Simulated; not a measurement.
**Mg2As: one candidate structure**

Where does Mg2As go from the start given, anatase type (I4_1/amd, No. 141)?

Computed with an electronic-structure code (DFT PBE, scalar-relativistic, plane waves, PAW, unless a step's input says otherwise).

## 1. The starting structure

It takes space group I4_1/amd (No. 141, tetragonal). Conventional cell: a = 4.707 Å, b = 4.707 Å, c = 11.831 Å, α = 90.00°, β = 90.00°, γ = 90.00°. Mg (site symmetry 2mm) has 3 As at 2.41 to 2.44 Å as nearest neighbours. As (site symmetry -4m2) is surrounded by 6 Mg at 2.41 to 2.44 Å.

As a file:

```xyz
6
Lattice="-2.3534 2.3534 5.9154 2.3534 -2.3534 5.9154 2.3534 2.3534 -5.9154" Properties=species:S:1:pos:R:3 pbc="T T T"
Mg    0.0000    0.0000    2.4443
Mg    0.0000    2.3534    5.4020
Mg    0.0000    2.3534    0.5135
Mg    0.0000    0.0000    9.3866
As    0.0000    0.0000    0.0000
As    0.0000    2.3534    2.9577
```

## 2. Probe: one point at the start

The input, input.yaml:

```yaml
crystal:
  lattice:
    - [-2.3533710291, 2.3533710291, 5.915448341]
    - [2.3533710291, -2.3533710291, 5.915448341]
    - [2.3533710291, 2.3533710291, -5.915448341]
  atoms:
    - { symbol: Mg, position: [0.2066, 0.2066, 0.0] }
    - { symbol: Mg, position: [0.9566, 0.4566, 0.5] }
    - { symbol: Mg, position: [0.5434, 0.0434, 0.5] }
    - { symbol: Mg, position: [0.7934, 0.7934, 0.0] }
    - { symbol: As, position: [0.0, 0.0, 0.0] }
    - { symbol: As, position: [0.75, 0.25, 0.5] }
basis:
  ecutwfc: 420
kpoints:
  mp_grid: { grid: [6, 6, 6] }
hamiltonian:
  xc: pbe
scf:
  occupations: { method: gaussian, width: 0.1 }
  lower_state_search: "off"
output:
  forces: true
  stress: true
  eigenvalues: true
```

Command:

```bash
> dft run input.yaml --threads 1 --pin off --max-ram 2560MiB --backend cpu --events-out ev --progress --plain --runs-dir out
```

Output (excerpt; [...] marks lines left out):

```text
Warning: RAYON_NUM_THREADS=1 ignored (pool sized by the plan → 1); use --threads N
[...]
Pseudopotentials: kind: paw
Pseudopotential: Mg, paw, valence charge 10, recommended cutoff 420 eV (normal), Mg.paw
Pseudopotential: As, paw, valence charge 15, recommended cutoff 420 eV (normal), As.paw
Functional definition: PBE
[...]
Crystal: 6 atoms, lattice volume = 131.047 Å³
Basis set: ecut = 420 eV, 2555 PW (Γ), FFT grids on a1+a3, a2+a3, a3, exchange–correlation on 64×64×96 points (8 copies of the dense FFT grid, shifted against one another)
Bands: 42, of which v1, the nominal top of the filled ones, is band 35 counted from 1 (34 counted from 0)
Symmetry: 16 space group operations
[...]
SCF converged after 7 iterations
Free energy (F): -17407.056469 eV
[...]
E sigma→0 (E₀):  -17407.049284 eV
Entropy (-TS):   -0.014370 eV (-2.395 meV/atom)
Fermi energy:    7.843253 eV
[...]
--- Forces (eV/Å), atoms counted from 1 ---
  atom   1  Mg    -0.00000000     0.00000000     0.83745676
  atom   2  Mg     0.00000000    -0.00000000     0.83745676
  atom   3  Mg     0.00000000     0.00000000    -0.83745676
  atom   4  Mg    -0.00000000    -0.00000000    -0.83745676
  atom   5  As    -0.00000000     0.00000000     0.00000000
  atom   6  As     0.00000000     0.00000000    -0.00000000
[...]
--- Stress (GPa, compression-positive) ---
       15.435845       0.000000      -0.000000
        0.000000      15.435845       0.000000
       -0.000000       0.000000      17.809124
  P = ⅓ Tr σ = 16.2269 GPa (162.269 kbar)
--- Band table (eV; the first three rows and the last of 30) ---
[...]
```

Wall time 8.7 s (1 thread of Arm Neoverse V1, shared host); peak memory 0.41 GiB.

Read-out: pressure 16.2 GPa, largest force 0.84 eV/Å, gap on this mesh none (metal). Stress or forces are large, so a loose relaxation on a coarse mesh comes first.

[end of part 1 of 3]
